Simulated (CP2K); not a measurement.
**InH3S (SMILES [SH][InH2]): GFN2-xTB**

Aim: the vertical electron affinity of InH3S at GFN2-xTB, from 2 runs. 

Program for the calculation: CP2K 2026.2.

2 further runs of the same task are left out: 2 set aside as unsound or not needed.

### Step 1. Starting point

The species is InH3S (5 atoms), meant as a singlet with charge 0. As SMILES, `[SH][InH2]`. Geometry: a GFN2-xTB relaxation, a rough one for these elements and not checked as a minimum.

Bond lengths: S1–In2 2.400 Å, S1–H3 1.332 Å, In2–H4 1.723 Å, In2–H5 1.720 Å. Angles: S1–In2–H4 119.0°, S1–In2–H5 123.4°, In2–S1–H3 90.5°, H4–In2–H5 117.6°.

### Step 2. Energy and forces at GFN2-xTB

job.inp

```
&FORCE_EVAL
  METHOD QS
  &DFT
    ! Quickstep
    &QS
      METHOD XTB
      EPS_DEFAULT 1.0E-10
      &XTB
        GFN_TYPE TBLITE
        &TBLITE
          METHOD GFN2
        &END TBLITE
        CHECK_ATOMIC_CHARGES F
      &END XTB
    &END QS
    ! isolated system
    &POISSON
      PERIODIC NONE
      POISSON_SOLVER ANALYTIC
    &END POISSON
    ! SCF settings
    &SCF
      SCF_GUESS ATOMIC
      EPS_SCF 1.0E-06
      MAX_SCF 150
      ADDED_MOS 8
      &DIAGONALIZATION
        ALGORITHM STANDARD
      &END DIAGONALIZATION
      &MIXING
        METHOD DIRECT_P_MIXING
        ALPHA 0.4
      &END MIXING
      &SMEAR ON
        METHOD FERMI_DIRAC
        ELECTRONIC_TEMPERATURE [K] 300
      &END SMEAR
    &END SCF
    ! extra output
    &PRINT
      &MOMENTS
        PERIODIC F
        REFERENCE COM
        MAX_MOMENT 1
      &END MOMENTS
      &MO ON
        ENERGIES T
        OCCUPATION_NUMBERS T
        NDIGITS 6
        &EACH
          QS_SCF 0
        &END EACH
        ADD_LAST NUMERIC
      &END MO
      &HIRSHFELD OFF
      &END HIRSHFELD
    &END PRINT
  &END DFT
  &SUBSYS
    &CELL
      ABC 18.9 20.1 17.9
      PERIODIC NONE
    &END CELL
    &COORD
      SCALED T
      S    0.57556640   0.44414328   0.55226117
      In   0.50510873   0.52145721   0.48217961
      H    0.52526693   0.39809353   0.54591983
      H    0.42443360   0.49590945   0.44773883
      H    0.53093571   0.60190647   0.46401369
    &END COORD
  &END SUBSYS
  ! extra output
  &PRINT
    &FORCES ON
    &END FORCES
  &END PRINT
&END FORCE_EVAL

&GLOBAL
  PROJECT job
  RUN_TYPE ENERGY_FORCE
  PRINT_LEVEL MEDIUM
&END GLOBAL
```

Launch:

```
OMP_NUM_THREADS=1 cp2k.psmp -i job.inp -o job.out
```

Log:

```text
CP2K| version string:                                       CP2K version 2026.2
[...]
 GLOBAL| Method name                                                        CP2K
[...]
 GLOBAL| Run type                                                   ENERGY_FORCE
[...]
                             - Atoms:                                          5
[...]
                             - Spherical basis functions:                     21
[...]
 Number of electrons:                                                         12
[...]
  *** SCF run converged in    13 steps ***
[...]
  Fermi energy:                                                -0.30557249454531
[...]
 TB_DIPOLE| Moment [Debye]         -1.04877233      -0.40905474      -0.35239098
 TB_DIPOLE| Derivative [a.u.]       0.00000000       0.00000000       0.00000000
[...]
 ENERGY| Total FORCE_EVAL ( QS ) energy [hartree]             -5.984679775432928
 FORCES| Atomic forces [hartree/bohr]
 FORCES|   Atom     x               y               z               |f|
 FORCES|      1 -1.20652091E-04 -4.10186799E-05  2.30763707E-05   1.29506672E-04
 FORCES|      2  1.03762756E-04  1.82893728E-05  4.31260737E-05   1.13846690E-04
 FORCES|      3  1.09552836E-04  7.50713721E-05 -4.06842767E-05   1.38898327E-04
 FORCES|      4 -7.10068603E-05  1.54739779E-05 -1.07745526E-05   7.34677425E-05
 FORCES|      5 -2.16566407E-05 -6.78160430E-05 -1.47436150E-05   7.27007562E-05
 FORCES| Sum     9.31397429E-18  1.08420217E-18  1.01813360E-17
 FORCES| Total atomic force                                       1.38414311E-17
[...]
```

It took 0.84 s on 1 thread of AMD EPYC 9R45 (Zen 5), shared host; peak memory 0.19 GiB.

### Step 3. The doublet anion, same level

molecule.inp

```
&GLOBAL
  PROJECT molecule
  RUN_TYPE ENERGY_FORCE
  PRINT_LEVEL MEDIUM
&END

&FORCE_EVAL
  METHOD QUICKSTEP
  &DFT
    CHARGE -1
    MULTIPLICITY 2
    LSD T
    &QS
      METHOD XTB
      EPS_DEFAULT 1.0E-10
      &XTB
        GFN_TYPE TBLITE
        &TBLITE
          METHOD GFN2
        &END
        CHECK_ATOMIC_CHARGES F
      &END
    &END
    &POISSON
      PERIODIC NONE
      POISSON_SOLVER ANALYTIC
    &END
    &SCF
      SCF_GUESS ATOMIC
      EPS_SCF 1.0E-06
      MAX_SCF 150
      ADDED_MOS 8
      &DIAGONALIZATION
        ALGORITHM STANDARD
      &END
      &MIXING
        METHOD DIRECT_P_MIXING
        ALPHA 0.4
      &END
      &SMEAR ON
        METHOD FERMI_DIRAC
        ELECTRONIC_TEMPERATURE [K] 300
      &END
    &END
    &PRINT
      &MOMENTS
        PERIODIC F
        REFERENCE COM
        MAX_MOMENT 1
      &END
      &MO ON
        ENERGIES T
        OCCUPATION_NUMBERS T
        NDIGITS 6
        &EACH
          QS_SCF 0
        &END
        ADD_LAST NUMERIC
      &END
      &HIRSHFELD OFF
      &END
    &END
  &END
  &SUBSYS
    &CELL
      ABC 18.9 20.1 17.9
      PERIODIC NONE
    &END
    &COORD
      SCALED T
      S    0.57556640   0.44414328   0.55226117
      In   0.50510873   0.52145721   0.48217961
      H    0.52526693   0.39809353   0.54591983
      H    0.42443360   0.49590945   0.44773883
      H    0.53093571   0.60190647   0.46401369
    &END
  &END
  &PRINT
    &FORCES ON
    &END
  &END
&END
```

Launch:

```
OMP_NUM_THREADS=1 cp2k.psmp molecule.inp > molecule.out
```

Log:

```text
CP2K| version string:                                       CP2K version 2026.2
[...]
 GLOBAL| Method name                                                        CP2K
[...]
 GLOBAL| Run type                                                   ENERGY_FORCE
[...]
                             - Atoms:                                          5
[...]
                             - Spherical basis functions:                     21
[...]
 Number of electrons:                                                          7
[...]
  *** SCF run converged in    13 steps ***
[...]
  Fermi energy:                                                -0.06642838458772
[...]
 TB_DIPOLE| Moment [Debye]         -0.64074213      -0.32479945      -0.17880198
 TB_DIPOLE| Derivative [a.u.]       0.00000000       0.00000000       0.00000000
[...]
 ENERGY| Total FORCE_EVAL ( QS ) energy [hartree]             -6.157211706116454
 FORCES| Atomic forces [hartree/bohr]
 FORCES|   Atom     x               y               z               |f|
 FORCES|      1  3.17529722E-02 -3.41854045E-02  2.89206975E-02   5.48935321E-02
 FORCES|      2 -4.03824947E-04  5.07961004E-04  1.10383120E-04   6.58242662E-04
 FORCES|      3 -2.19031737E-03  4.34667927E-03 -2.94594541E-03   5.68943804E-03
 FORCES|      4 -4.09289491E-02 -1.27609978E-02 -1.69318013E-02   4.60945532E-02
 FORCES|      5  1.17701193E-02  4.20917620E-02 -9.15333395E-03   4.46546264E-02
 FORCES| Sum     5.20417043E-18 -1.38777878E-17  1.73472348E-18
 FORCES| Total atomic force                                       1.49226556E-17
[...]
```

Run time: 0.88 s. Hardware: 1 thread of AMD EPYC 9R45 (Zen 5), shared host; peak memory 0.19 GiB.

### Step 4. What came out

Level: GFN2-xTB.

| quantity | value |
| --- | --- |
| singlet InH3S: total energy | -5.98468 Eh |
| singlet InH3S: dipole moment (from atomic charges alone) | 1.18 D |
| singlet InH3S: HOMO energy | -10.84 eV |
| singlet InH3S: LUMO energy | -7.40 eV |
| singlet InH3S: HOMO–LUMO gap | 3.44 eV |
| singlet InH3S: largest force on an atom | 0.007 eV/Å |
| doublet anion: total energy | -6.15721 Eh |
| doublet anion: HOMO energy (highest over α and β) | -1.98 eV |
| doublet anion: LUMO energy (lowest over α and β) | -1.63 eV |
| doublet anion: largest force on an atom | 2.823 eV/Å |
| vertical electron affinity (to the doublet anion) | 4.695 eV |

What this shows: At fixed nuclei the extra electron is bound by 4.69 eV (108 kcal/mol). A minimal valence basis can't be trusted even for the sign of an electron affinity. No empirical shift is applied, and without it xTB methods put this difference several eV too high. The dipole (singlet InH3S) comes from point charges on the atoms alone, without atomic dipoles, so it is partial.
